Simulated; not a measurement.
**RuSiH₂ (triplet): from a generated start to a stationary point**

Computed with an electronic-structure code, Gaussian basis. Level: UKS PBE0/def2-TZVP.

**1. Where the work starts**

4 atoms, charge 0, spin multiplicity 3.

Atoms are counted from 1 here; the program's logs count them from 0.

Bond lengths: Ru1–Si2 2.356 Å, Si2–H3 1.508 Å, Si2–H4 1.508 Å. Angles: Ru1–Si2–H3 134.2°, Ru1–Si2–H4 134.2°, H3–Si2–H4 91.6°.

As a file:

```xyz
4

Ru   -0.5568    0.0002   -0.0001
Si    1.7992   -0.0007    0.0005
H     2.8509    1.0796   -0.0016
H     2.8500   -1.0820    0.0031
```

The start was built by rule and, where that kept it together, relaxed with GFN2-xTB. Sticks and bond lists go by distance. No spin-orbit coupling is included. Elements past krypton take def2 core potentials. 

**2. The run**

File in.yaml:

```yaml
crystal:
  periodic: [false, false, false]
  atoms:
    - {symbol: Ru, position_ang: [-0.556817, 0.000230, -0.000146]}
    - {symbol: Si, position_ang: [1.799199, -0.000743, 0.000471]}
    - {symbol: H, position_ang: [2.850859, 1.079633, -0.001615]}
    - {symbol: H, position_ang: [2.849965, -1.081987, 0.003108]}
basis:
  gaussian: {orbitals: def2-TZVP}
magnetization: {spin_polarized: true, initial_magnetization: 2}
hamiltonian: {xc: pbe0}
relax: {f_tol: 0.004, max_steps: 80}
```

Command:

```
$ dft run in.yaml --threads 1 --pin off --events-out ev --progress --plain --max-ram 2176MiB
```

Q: Estimate wall time and peak memory on 1 thread of Intel Xeon Platinum 8488C, shared host.

About 50 s, with a peak of 0.27 GiB.
